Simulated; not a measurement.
# TePbF6: what a guessed cell relaxes into, part 2 of 2

Aim: relax a trial structure of TePbF6 and see where it ends.

DFT PBE, scalar-relativistic, plane waves, PAW. The steps go on from the part before.

## 4. Relaxation on the finer mesh

The end of the coarse run is made exact in the group found at a tolerance of 0.06 Å and reduced to its primitive cell.

The input, input.yaml:

```yaml
crystal:
  lattice:
    - [0.0, 3.630482942, 3.630482942]
    - [3.630482942, 0.0, 3.630482942]
    - [3.630482942, 3.630482942, 0.0]
  atoms:
    - { symbol: Te, position: [0.5, 0.5, 0.5] }
    - { symbol: Pb, position: [0.0, 0.0, 0.0] }
    - { symbol: F, position: [0.5, 0.0, 0.0] }
    - { symbol: F, position: [0.0, 0.5, 0.5] }
    - { symbol: F, position: [0.0, 0.5, 0.0] }
    - { symbol: F, position: [0.5, 0.0, 0.5] }
    - { symbol: F, position: [0.0, 0.0, 0.5] }
    - { symbol: F, position: [0.5, 0.5, 0.0] }
basis:
  ecutwfc: 420
kpoints:
  mp_grid: { grid: [10, 10, 10] }
hamiltonian:
  xc: pbe
scf:
  occupations: { method: gaussian, width: 0.1 }
output:
  forces: true
  stress: true
  eigenvalues: true
  write_density: true
  write_potential: true
  elf: true
  volumetric_format: npy
relax:
  adjacent_minimum: "off"
  f_tol: 0.01
  max_steps: 80
  cell: { stress_tol: 0.05 }
```

On the command line:

```console
$ dft run input.yaml --threads 1 --pin off --max-ram 2048MiB --backend cpu --events-out ev --progress --plain --runs-dir out
```

Standard output:

```text
Warning: RAYON_NUM_THREADS=1 ignored (pool sized by the plan → 1); use --threads N
[... 10 set-up lines as earlier in the session ...]
Crystal: 8 atoms, lattice volume = 95.702 Å³
Basis set: ecut = 420 eV, 1893 PW (Γ), exchange–correlation on 72×72×72 points (8 copies of the dense FFT grid, shifted against one another)
Bands: 44, of which v1, the nominal top of the filled ones, is band 36 counted from 1 (35 counted from 0)
[... 1 set-up line as earlier in the session ...]
Space group: Fm-3m (ITA 225), of the structure as read, at distance tolerance 4.6e-5 Å
k-points: 47 of 1000
[... 10 set-up lines as earlier in the session ...]
SCF iter   1: F=—  HF=-23731.683561 eV  |F-HF|=—  |Δ(HF+E_count)|=         —  Δρ=1.00e-2  dr2=2.03e-1  ethr=1.77e-3  ⟨swp⟩=8.1  Hψ=9717  notcnv=0  defer=39
preconditioner: auto → Kerker (q_TF=auto, 2.602 Å⁻¹)  [metal: Δε(μ)=0.017 eV  Ē_g=15.224 eV  σ=0.100 eV  W_gap=0.09  n_scr=26 (ndim 8)  ℏωp=29.9 eV  f_vac=0.007  D(μ)=1.24/eV (n_scr^D=8)]
SCF iter   2: F=—  HF=-23731.657112 eV  |F-HF|=—  |Δ(HF+E_count)|=   2.64e-2  Δρ=6.49e-3  dr2=1.02e-1  ethr=2.81e-4  ⟨swp⟩=1.0  Hψ=2444  notcnv=0  defer=47
SCF iter   3: F=—  HF=-23731.630302 eV  |F-HF|=—  |Δ(HF+E_count)|=   2.68e-2  Δρ=1.51e-3  dr2=1.19e-3  ethr=1.42e-4  ⟨swp⟩=2.0  Hψ=2146  notcnv=0  defer=47
SCF iter   4: F=—  HF=-23731.630408 eV  |F-HF|=—  |Δ(HF+E_count)|=   1.06e-4  Δρ=3.91e-4  dr2=2.27e-4  ethr=1.66e-6  ⟨swp⟩=3.0  Hψ=4127  notcnv=0  defer=48
SCF iter   5: F=—  HF=-23731.630373 eV  |F-HF|=—  |Δ(HF+E_count)|=   3.56e-5  Δρ=1.42e-4  dr2=2.95e-5  ethr=3.16e-7  ⟨swp⟩=2.1  Hψ=3154  notcnv=0  defer=48
SCF iter   6: F=—  HF=-23731.630391 eV  |F-HF|=—  |Δ(HF+E_count)|=   1.87e-5  Δρ=6.32e-5  dr2=7.13e-6  ethr=4.10e-8  ⟨swp⟩=2.3  Hψ=3636  notcnv=0  defer=50
SCF iter   7: F=—  HF=-23731.630390 eV  |F-HF|=—  |Δ(HF+E_count)|=   1.76e-6  Δρ=1.75e-5  dr2=4.98e-7  ethr=9.90e-9  ⟨swp⟩=2.1  Hψ=2960  notcnv=0  defer=50
SCF iter   8: F=-23731.630390 eV  HF=-23731.630390 eV  |F-HF|=1.42e-8  |Δ(HF+E_count)|=   1.42e-8  Δρ=6.27e-6  dr2=5.08e-8  ethr=1.39e-10  ⟨swp⟩=16.1  Hψ=16839  notcnv=0
SCF 1 converged in 8 iterations: F = -23731.630390 eV  dr2 = 5.08e-8
relax step   1: F+E_penalty+E_count = -23731.63038959 eV  Δ(F+E_penalty+E_count) = +0.000e0 eV  max|allowed force component| = 2.975e-29 eV/Å  Δτ_max = 0.0000 Å  P = +0.229 GPa  Ω = 95.702 Å³  (8 SCF iters, dr2 threshold 1.00e-7 eV, accepted)
Crystal: 8 atoms, lattice volume = 95.999 Å³
[... 2 set-up lines as earlier in the session ...]
iter 1 solved again at ethr=9.92e-8 eV; its pass at ethr=3.10e-3 eV (dr2=7.14e-5 eV) is discarded
SCF iter   1: F=—  HF=-23731.628954 eV  |F-HF|=—  |Δ(HF+E_count)|=         —  Δρ=2.12e-4  dr2=4.51e-5  ethr=9.92e-8  ⟨swp⟩=3.0  Hψ=9409  notcnv=0
preconditioner: auto → Kerker (q_TF=auto, 2.601 Å⁻¹)  [metal: Δε(μ)=0.049 eV  Ē_g=15.126 eV  σ=0.100 eV  W_gap=0.27  n_scr=26 (ndim 8)  ℏωp=29.8 eV  f_vac=0.008  D(μ)=2.54/eV (n_scr^D=14)]
SCF iter   2: F=—  HF=-23731.628973 eV  |F-HF|=—  |Δ(HF+E_count)|=   1.85e-5  Δρ=1.26e-4  dr2=2.18e-5  ethr=6.26e-8  ⟨swp⟩=1.0  Hψ=2068  notcnv=0
SCF iter   3: F=—  HF=-23731.628966 eV  |F-HF|=—  |Δ(HF+E_count)|=   7.13e-6  Δρ=3.45e-5  dr2=2.29e-6  ethr=3.03e-8  ⟨swp⟩=2.1  Hψ=3135  notcnv=0
SCF iter   4: F=—  HF=-23731.628965 eV  |F-HF|=—  |Δ(HF+E_count)|=   6.20e-7  Δρ=1.10e-5  dr2=2.77e-7  ethr=3.18e-9  ⟨swp⟩=2.9  Hψ=3801  notcnv=0
iter 5 did not close the SCF: its close was put off for the readings that it lacked (scf_convergence_deferred on its scf_iter line)
SCF iter   5: F=-23731.628965 eV  HF=-23731.628965 eV  |F-HF|=3.83e-9  |Δ(HF+E_count)|=   4.16e-8  Δρ=4.20e-6  dr2=2.09e-8  ethr=3.84e-10  ⟨swp⟩=2.2  Hψ=2450  notcnv=0
SCF iter   6: F=-23731.628965 eV  HF=-23731.628965 eV  |F-HF|=8.00e-10  |Δ(HF+E_count)|=   5.28e-9  Δρ=1.46e-6  dr2=3.19e-9  ethr=2.90e-11  ⟨swp⟩=6.8  Hψ=13100  notcnv=0
SCF 2 converged in 6 iterations: F = -23731.628965 eV  dr2 = 3.19e-9
relax step   2: F+E_penalty+E_count = -23731.62896507 eV  Δ(F+E_penalty+E_count) = +1.425e-3 eV  max|allowed force component| = 1.868e-29 eV/Å  Δτ_max = 0.0000 Å  P = -0.142 GPa  Ω = 95.999 Å³  energy of the carried Pulay correction = -1.505e-3 eV  (6 SCF iters, dr2 threshold 1.31e-7 eV, accepted)
Crystal: 8 atoms, lattice volume = 95.886 Å³
iter 1 solved again at ethr=1.46e-8 eV; its pass at ethr=3.10e-3 eV (dr2=1.05e-5 eV) is discarded
SCF iter   1: F=—  HF=-23731.629566 eV  |F-HF|=—  |Δ(HF+E_count)|=         —  Δρ=8.12e-5  dr2=6.52e-6  ethr=1.46e-8  ⟨swp⟩=3.0  Hψ=9345  notcnv=0
preconditioner: auto → Kerker (q_TF=auto, 2.601 Å⁻¹)  [metal: Δε(μ)=0.049 eV  Ē_g=15.134 eV  σ=0.100 eV  W_gap=0.27  n_scr=26 (ndim 8)  ℏωp=29.9 eV  f_vac=0.007  D(μ)=2.53/eV (n_scr^D=14)]
SCF iter   2: F=—  HF=-23731.629592 eV  |F-HF|=—  |Δ(HF+E_count)|=   2.57e-5  Δρ=4.84e-5  dr2=3.16e-6  ethr=9.06e-9  ⟨swp⟩=1.0  Hψ=2068  notcnv=0
SCF iter   3: F=—  HF=-23731.629591 eV  |F-HF|=—  |Δ(HF+E_count)|=   1.01e-6  Δρ=1.32e-5  dr2=3.30e-7  ethr=4.39e-9  ⟨swp⟩=2.1  Hψ=3141  notcnv=0
iter 4 did not close the SCF: its close was put off for the readings that it lacked (scf_convergence_deferred on its scf_iter line)
SCF iter   4: F=-23731.629591 eV  HF=-23731.629591 eV  |F-HF|=2.02e-8  |Δ(HF+E_count)|=   8.61e-8  Δρ=4.26e-6  dr2=4.05e-8  ethr=4.58e-10  ⟨swp⟩=3.0  Hψ=3847  notcnv=0
iter 5 did not close the SCF: its close was put off for the readings that it lacked (scf_convergence_deferred on its scf_iter line)
SCF iter   5: F=-23731.629591 eV  HF=-23731.629591 eV  |F-HF|=5.71e-10  |Δ(HF+E_count)|=   5.83e-9  Δρ=1.62e-6  dr2=3.08e-9  ethr=5.63e-11  ⟨swp⟩=2.6  Hψ=2695  notcnv=0
SCF iter   6: F=-23731.629591 eV  HF=-23731.629591 eV  |F-HF|=1.09e-10  |Δ(HF+E_count)|=  8.37e-10  Δρ=5.44e-7  dr2=4.55e-10  ethr=4.27e-12  ⟨swp⟩=5.6  Hψ=11526  notcnv=0
SCF 3 converged in 6 iterations: F = -23731.629591 eV  dr2 = 4.55e-10
relax step   3: F+E_penalty+E_count = -23731.62959105 eV  Δ(F+E_penalty+E_count) = -6.260e-4 eV  max|allowed force component| = 1.518e-29 eV/Å  Δτ_max = 0.0000 Å  P = -0.000 GPa  Ω = 95.886 Å³  energy of the carried Pulay correction = -9.292e-4 eV  (6 SCF iters, dr2 threshold 5.01e-8 eV, accepted)
Initial wavefunctions: pseudopotential atomic-orbital guess (no wavefunctions were taken with the density)
iter 1 solved again at ethr=3.49e-8 eV; its pass at ethr=3.10e-3 eV (dr2=2.51e-5 eV) is discarded
SCF iter   1: F=—  HF=-23731.630768 eV  |F-HF|=—  |Δ(HF+E_count)|=         —  Δρ=3.08e-5  dr2=1.38e-7  ethr=3.49e-8  ⟨swp⟩=3.2  Hψ=15970  notcnv=0
preconditioner: auto → Kerker (q_TF=auto, 2.601 Å⁻¹)  [metal: Δε(μ)=0.049 eV  Ē_g=15.135 eV  σ=0.100 eV  W_gap=0.27  n_scr=26 (ndim 8)  ℏωp=29.9 eV  f_vac=0.007  D(μ)=2.53/eV (n_scr^D=14)]
SCF iter   2: F=—  HF=-23731.630793 eV  |F-HF|=—  |Δ(HF+E_count)|=   2.48e-5  Δρ=1.35e-5  dr2=2.28e-8  ethr=1.91e-10  ⟨swp⟩=2.0  Hψ=3412  notcnv=0
SCF iter   3: F=—  HF=-23731.630793 eV  |F-HF|=—  |Δ(HF+E_count)|=   2.62e-8  Δρ=3.06e-6  dr2=2.42e-9  ethr=3.17e-11  ⟨swp⟩=2.2  Hψ=3376  notcnv=0
SCF iter   4: F=—  HF=-23731.630793 eV  |F-HF|=—  |Δ(HF+E_count)|=   1.33e-9  Δρ=2.18e-7  dr2=8.78e-11  ethr=3.36e-12  ⟨swp⟩=2.5  Hψ=3139  notcnv=0
iter 5 did not close the SCF: its close was put off for the readings that it lacked (scf_convergence_deferred on its scf_iter line)
SCF iter   5: F=-23731.630793 eV  HF=-23731.630793 eV  |F-HF|=1.46e-11  |Δ(HF+E_count)|=  2.18e-11  Δρ=1.05e-7  dr2=2.51e-11  ethr=1.00e-12  ⟨swp⟩=1.0  Hψ=2068  notcnv=0
iter 6 did not close the SCF: its close was put off for the readings that it lacked (scf_convergence_deferred on its scf_iter line)
SCF iter   6: F=-23731.630793 eV  HF=-23731.630793 eV  |F-HF|=7.28e-12  |Δ(HF+E_count)|=  7.28e-12  Δρ=3.38e-8  dr2=2.23e-12  ethr=1.00e-12  ⟨swp⟩=1.0  Hψ=2068  notcnv=0
iter 7 did not close the SCF: its close was put off for the readings that it lacked (scf_convergence_deferred on its scf_iter line)
SCF iter   7: F=-23731.630793 eV  HF=-23731.630793 eV  |F-HF|=7.28e-12  |Δ(HF+E_count)|=  7.28e-12  Δρ=1.22e-8  dr2=1.74e-13  ethr=1.00e-12  ⟨swp⟩=1.0  Hψ=2068  notcnv=0
iter 8 did not close the SCF: its close was put off for the readings that it lacked (scf_convergence_deferred on its scf_iter line)
SCF iter   8: F=-23731.630793 eV  HF=-23731.630793 eV  |F-HF|=7.28e-12  |Δ(HF+E_count)|=  3.64e-12  Δρ=2.86e-9  dr2=1.21e-14  ethr=1.00e-12  ⟨swp⟩=1.0  Hψ=2068  notcnv=0
SCF iter   9: F=-23731.630793 eV  HF=-23731.630793 eV  |F-HF|=3.64e-12  |Δ(HF+E_count)|=  7.28e-12  Δρ=6.62e-10  dr2=4.52e-16  ethr=1.00e-12  ⟨swp⟩=3.2  Hψ=6794  notcnv=0
SCF 4 converged in 9 iterations: F = -23731.630793 eV  dr2 = 4.52e-16
relax step   4: F+E_penalty+E_count = -23731.63079256 eV  Δ(F+E_penalty+E_count) = -1.202e-3 eV  max|allowed force component| = 1.195e-29 eV/Å  Δτ_max = 0.0000 Å  P = +0.021 GPa  Ω = 95.886 Å³  stress off target by 2.09e-2 GPa  SCF on the basis re-selected at this cell (its energy is not comparable with the rows above)  (9 SCF iters)
basis re-selected at this cell: Δ(F+E_penalty+E_count) = -1.202e-3 eV, ΔP = +0.021 GPa vs the last step (what re-selecting the basis moved, of the pressure what is left beyond the Pulay correction that the steps carried, after the strain that the cell walked since its last selection, with what the two solves' SCF thresholds leave and, on support functions, any second-order correction that the steps lacked; it is no measure of the basis error at this ecutwfc). This SCF's stress stands 2.09e-2 GPa from its target on what of the cell is left free (relax.cell.stress_tol is 5.00e-2 GPa) and its largest allowed force component is 1.19e-29 eV/Å (relax.f_tol is 1.00e-2 eV/Å): within both
SCF converged after 9 iterations
Free energy (F): -23731.630793 eV
Harris-Foulkes:  -23731.630793 eV  (|F-HF|=3.64e-12)
Internal energy: -23731.618120 eV  (E = F + TS)
E sigma→0 (E₀):  -23731.624456 eV
Entropy (-TS):   -0.012673 eV (-1.584 meV/atom)
Fermi energy:    8.192662 eV
--- Per-component energies (eV) ---
  E_band       = -349.931231
  E_kinetic    = 1697.677858
  E_local      = -4418.407319  (includes V_loc(G=0)·N_el)
  E_nonlocal   = 479.855297
  E_hartree    = 1919.025447
  E_xc         = -821.885682
  E_vxc        = -847.369225  (∫ρ·V_xc dr)
  E_paw        = -16263.779638  (= ΣΔE_a)
  E_vpaw       = -1099.750971  (= ΣTr[D̂ρ^β])
  E_aug_tail   = 0.012236  (compensation charges beyond the density's cutoff)
  E_ewald      = -6324.116318
  E_smearing   = -0.012673  (= −TS)
  E_closure    = -0.000000  (closes the sum)
  Σ components = -23731.630793   (vs F -23731.630793, Δ=0.00e0)
--- Forces (eV/Å), atoms counted from 1 ---
  atom   1  Te     0.00000000    -0.00000000    -0.00000000
  atom   2  Pb    -0.00000000     0.00000000     0.00000000
  atom   3  F      0.00000000     0.00000000     0.00000000
  atom   4  F      0.00000000     0.00000000    -0.00000000
  atom   5  F      0.00000000    -0.00000000    -0.00000000
  atom   6  F      0.00000000    -0.00000000    -0.00000000
  atom   7  F      0.00000000     0.00000000     0.00000000
  atom   8  F      0.00000000    -0.00000000    -0.00000000
  max |Σ_I F_I| component: 8.72e-29 eV/Å
--- Stress (GPa, compression-positive) ---
        0.020894       0.000000       0.000000
        0.000000       0.020894       0.000000
        0.000000       0.000000       0.020894
  P = ⅓ Tr σ = 0.0209 GPa (0.209 kbar)
--- Band table (eV; the first three rows and the last of 47) ---
  k-point 0: bands = ["-31.4393", "-31.4393", "-31.4242", "-31.4242", "-31.4242", "-14.3102", "-13.1799", "-13.1799", "-13.1799", "-12.7667", "-12.7667", "-6.3939", "-6.3939", "-6.3030", "-6.3030", "-6.3030", "-2.7767", "1.5698", "1.5698", "1.5698", "3.4116", "3.4116", "3.4116", "3.5729", "3.7126", "5.4094", "5.4094", "5.4094", "6.4397", "6.4397", "6.4397", "6.9137", "6.9137", "6.9137", "7.2997", "7.2997", "11.1881", "11.1881", "11.1881", "17.1415", "17.1415", "17.1415", "17.9049", "17.9049"]
  k-point 1: bands = ["-31.4393", "-31.4393", "-31.4241", "-31.4241", "-31.4241", "-14.2823", "-13.2064", "-13.1702", "-13.1702", "-12.7771", "-12.7771", "-6.3994", "-6.3994", "-6.3121", "-6.3099", "-6.3099", "-2.8784", "1.6362", "1.6362", "1.7103", "2.9635", "3.4610", "3.4610", "3.6288", "4.3411", "5.3706", "5.3706", "5.4293", "6.4053", "6.4053", "6.4167", "6.8779", "6.9088", "6.9088", "7.2685", "7.2685", "10.9295", "11.1106", "11.1106", "16.7770", "16.7770", "16.8321", "18.4027", "18.4027"]
  k-point 2: bands = ["-31.4393", "-31.4393", "-31.4241", "-31.4241", "-31.4241", "-14.2012", "-13.2839", "-13.1421", "-13.1421", "-12.8073", "-12.8073", "-6.4172", "-6.4172", "-6.3362", "-6.3245", "-6.3245", "-3.1140", "1.7847", "1.8244", "1.8244", "2.9440", "3.5883", "3.5883", "3.7921", "5.0913", "5.2627", "5.2627", "5.4872", "6.2911", "6.2911", "6.3499", "6.8368", "6.9037", "6.9037", "7.1923", "7.1923", "10.2365", "10.9216", "10.9216", "16.0635", "16.3025", "16.3025", "19.2547", "19.2547"]
  k-point 46: bands = ["-31.4392", "-31.4391", "-31.4240", "-31.4238", "-31.4236", "-13.6048", "-13.4974", "-13.2979", "-13.2484", "-12.9235", "-12.8149", "-6.4759", "-6.4619", "-6.4617", "-6.4084", "-6.3599", "-3.7909", "0.8943", "3.2197", "3.5312", "3.8865", "4.3654", "4.4260", "4.8397", "5.0199", "5.0460", "5.1262", "5.3023", "5.6718", "5.8566", "6.2448", "6.3383", "6.5615", "6.9493", "7.1158", "8.2401", "8.5645", "9.2209", "9.8831", "14.7353", "15.1770", "15.3269", "20.4903", "21.0448"]
--- Relaxed structure (3 steps of the walk, 3 accepted, 1 SCFs on fresh bases) ---
  F+E_penalty+E_count = -23731.63079256 eV   max|allowed force component| = 1.195e-29 eV/Å   (the final SCF, on the basis selected at the relaxed cell)
  cell:  # Å, volume = 95.8856 Å³
    - [4.776911280839616e-35, 3.632797338358009, 3.632797338358009]
    - [3.632797338358009, 3.18460752055974e-36, 3.632797338358009]
    - [3.632797338358009, 3.632797338358009, 3.1846075205597443e-35]
  atoms:
    - { symbol: Te, position: [0.5, 0.5, 0.5] }
    - { symbol: Pb, position: [2.551422395506943e-36, -2.680936222685636e-36, -2.3668651917779992e-36] }
    - { symbol: F, position: [0.5, 0.0, 0.0] }
    - { symbol: F, position: [0.0, 0.5, 0.5] }
    - { symbol: F, position: [0.0, 0.5, 0.0] }
    - { symbol: F, position: [0.5, 0.0, 0.5] }
    - { symbol: F, position: [2.0922730759985367e-36, 2.0922730759985367e-36, 0.5] }
    - { symbol: F, position: [0.5, 0.5, 0.0] }
```

Run time: 36 s. Hardware: 1 thread of Intel Xeon at 2.60GHz (Ice Lake), shared host; peak memory 0.54 GiB.

The steps of the relaxation:

| step | energy from step 1 (eV/cell) | largest force component (eV/Å) | pressure (GPa) | volume (Å³) |
| --- | --- | --- | --- | --- |
| 1 | 0.0000 | 0.0000 | 0.23 | 95.70 |
| 2 | 0.0014 | 0.0000 | -0.14 | 96.00 |
| 3 | 0.0008 | 0.0000 | 0.00 | 95.89 |
| 4 | -0.0004 | 0.0000 | 0.02 | 95.89 |

Step 1 is the start. Step 4 repeats the geometry before it on a plane-wave basis chosen anew for that cell, so its energy need not be comparable with the rows above.

Lengths and angles in the start's conventional setting:

|  | before | after | change |
| --- | --- | --- | --- |
| a (Å) | 7.261 | 7.266 | +0.1 % |
| b (Å) | 7.261 | 7.266 | +0.1 % |
| c (Å) | 7.261 | 7.266 | +0.1 % |
| volume (Å³/atom) | 11.96 | 11.99 | +0.2 % |
| shortest distance (Å) | 2.567 | 2.569 | +0.1 % |
| space group (0.01 Å) | Fm-3m | Fm-3m | same |

Forces and stress were held to the start's 48 operations: a distortion of lower symmetry was not tested.

The maps below are laid out on this run's own conventional cell (a, b, c = 7.266, 7.266, 7.266 Å).

Density in a lattice plane of the grid's cell (edges 7.27 and 7.27 Å, at 0.000 of the third edge), which holds Te and Pb and F.

Ten even steps from ' ' (0.07 e/Å³) to '@' (17.48 e/Å³):
```
--::..              ..--++--..              ..::
..                      ..                      
                                                
          ::--::                  ::--::        
        ..==%%==..              ..==%%==..      
          ::--::                  ::--::        
                                                
..                      ..                      
++--..              ..::--::..              ..--
@@**::              ..==++==..              ::**
++--..              ..::--::..              ..--
..                      ..                      
                                                
          ::--::                  ::--::        
        ..==%%==..              ..==%%==..      
          ::--::                  ::--::        
                                                
..                      ..                      
--::..              ..--++--..              ..::
++==..              ::**@@**::              ..==
```
Columns run along the first of these edges and rows up along the second, over one cell in 24 and 20 even steps from the bottom left corner. Atoms in the plane (fractional): Te at (0.00, 0.50), Te at (0.50, 1.00), Pb at (0.00, 0.00), Pb at (0.50, 0.50), F at (0.25, 0.25), F at (0.75, 0.75), F at (0.25, 0.75), F at (0.75, 0.25).

ELF in the same plane.

Values, 12 rows by 12 columns:
```
0.25 0.45 0.11 0.10 0.19 0.46 0.26 0.46 0.19 0.10 0.11 0.45
0.29 0.11 0.56 0.79 0.55 0.19 0.34 0.19 0.55 0.79 0.55 0.11
0.04 0.10 0.79 0.43 0.79 0.10 0.04 0.10 0.79 0.43 0.79 0.10
0.34 0.19 0.55 0.79 0.56 0.11 0.29 0.11 0.55 0.79 0.55 0.19
0.26 0.46 0.19 0.10 0.11 0.45 0.25 0.45 0.11 0.10 0.19 0.46
0.38 0.26 0.34 0.04 0.29 0.25 0.01 0.25 0.29 0.04 0.34 0.26
0.26 0.46 0.19 0.10 0.11 0.45 0.25 0.45 0.11 0.10 0.19 0.46
0.34 0.19 0.55 0.79 0.55 0.11 0.29 0.11 0.56 0.79 0.55 0.19
0.04 0.10 0.79 0.43 0.79 0.10 0.04 0.10 0.79 0.43 0.79 0.10
0.29 0.11 0.55 0.79 0.55 0.19 0.34 0.19 0.55 0.79 0.56 0.11
0.25 0.45 0.11 0.10 0.19 0.46 0.26 0.46 0.19 0.10 0.11 0.45
0.01 0.25 0.29 0.04 0.34 0.26 0.38 0.26 0.34 0.04 0.29 0.25
```
Columns run along the first of these edges and rows up along the second, over one cell in 12 and 12 even steps from the bottom left corner. Atoms in the plane (fractional): Te at (0.00, 0.50), Te at (0.50, 1.00), Pb at (0.00, 0.00), Pb at (0.50, 0.50), F at (0.25, 0.25), F at (0.75, 0.75), F at (0.25, 0.75), F at (0.75, 0.25).

Both are smooth fields of the valence electrons: close to the nuclei they are not physical.

The highest ELF values outside the cores: 0.85 beside F, off the lines to its neighbours, 0.6 Å from F; 0.46 in the shell around Te, 0.9 Å from Te.

## 5. A further run, with the input changed

The input, input.yaml:

```yaml
crystal:
  lattice:
    - [0.0, 3.6327973384, 3.6327973384]
    - [3.6327973384, 0.0, 3.6327973384]
    - [3.6327973384, 3.6327973384, 0.0]
  atoms:
    - { symbol: Te, position: [0.5, 0.5, 0.5] }
    - { symbol: Pb, position: [0.0, 0.0, 0.0] }
    - { symbol: F, position: [0.5, 0.0, 0.0] }
    - { symbol: F, position: [0.0, 0.5, 0.5] }
    - { symbol: F, position: [0.0, 0.5, 0.0] }
    - { symbol: F, position: [0.5, 0.0, 0.5] }
    - { symbol: F, position: [0.0, 0.0, 0.5] }
    - { symbol: F, position: [0.5, 0.5, 0.0] }
basis:
  ecutwfc: 420
kpoints:
  mp_grid: { grid: [10, 10, 10] }
hamiltonian:
  xc: pbe
scf:
  occupations: { method: gaussian, width: 0.1 }
  convergence: { dr2_threshold: 1.0e-14 }
  max_iter: 100
output:
  forces: true
  eigenvalues: true
  stress: true
```

On the command line:

```console
$ dft run input.yaml --threads 1 --pin off --max-ram 2048MiB --backend cpu --events-out ev --progress --plain --runs-dir out
```

Standard output, shortened:

```text
Warning: RAYON_NUM_THREADS=1 ignored (pool sized by the plan → 1); use --threads N
[...]
[... 5 set-up lines as earlier in the session ...]
[...]
Crystal: 8 atoms, lattice volume = 95.886 Å³
[...]
  atom   5  F      0.00000000    -0.00000000     0.00000000
  atom   6  F      0.00000000    -0.00000000    -0.00000000
  atom   7  F      0.00000000    -0.00000000     0.00000000
  atom   8  F      0.00000000    -0.00000000    -0.00000000
[...]
--- Stress (GPa, compression-positive) ---
        0.020894       0.000000       0.000000
        0.000000       0.020894      -0.000000
       -0.000000      -0.000000       0.020894
  P = ⅓ Tr σ = 0.0209 GPa (0.209 kbar)
--- Band table (eV; the first three rows and the last of 47) ---
[...]
```

Run time: 12 s. Hardware: 1 thread of Intel Xeon at 2.60GHz (Ice Lake), shared host; peak memory 0.5 GiB.

## 6. A look at that input

The program finished normally. Convergence says nothing about whether the input makes sense.

Look at the input: scf.convergence.dr2_threshold is 1.0e-14. What could go wrong: threshold needlessly tight. No harm here: the energy lies within 1 meV an atom of the sound run's.

To undo it: delete scf.convergence.dr2_threshold (the default then holds).

```csv
run,ending,energy change,pressure (GPa),gap (eV),force (eV/Å),cycles,time
step 4,converged,0,0.0,0.00,0.00,-,36 s
altered,converged,0.0 meV/atom,0.0,0.00,0.00,15,12 s
```

Same state: the changed convergence setting leaves the energy within 0.5 meV/atom.

## 7. Results

This closing draws on all 2 parts. Changes of volume or cell count from the first structure of part 1.

| quantity | value |
| --- | --- |
| symmetry at the end (tolerance 0.05 Å) | space group Fm-3m (No. 225) |
| conventional cell | a = 7.266 Å, b = 7.266 Å, c = 7.266 Å, α = 90.00°, β = 90.00°, γ = 90.00° |
| volume | 11.99 Å³/atom |
| energy over the elements (uncorrected; H, N, O, F and Cl as molecules) | -1.46 eV/atom |
| gap on the mesh | none (metal) |

What this shows: The space group Fm-3m (No. 225) is kept, and the volume per atom shrinks by 36.1 % from the first guess. It lies below the elements, which doesn't yet make it stable: competing phases were not computed in this session. No finished test with a distortion of lower symmetry is shown, so the end may be a saddle point. Spin-orbit coupling is left out for Pb, Te.
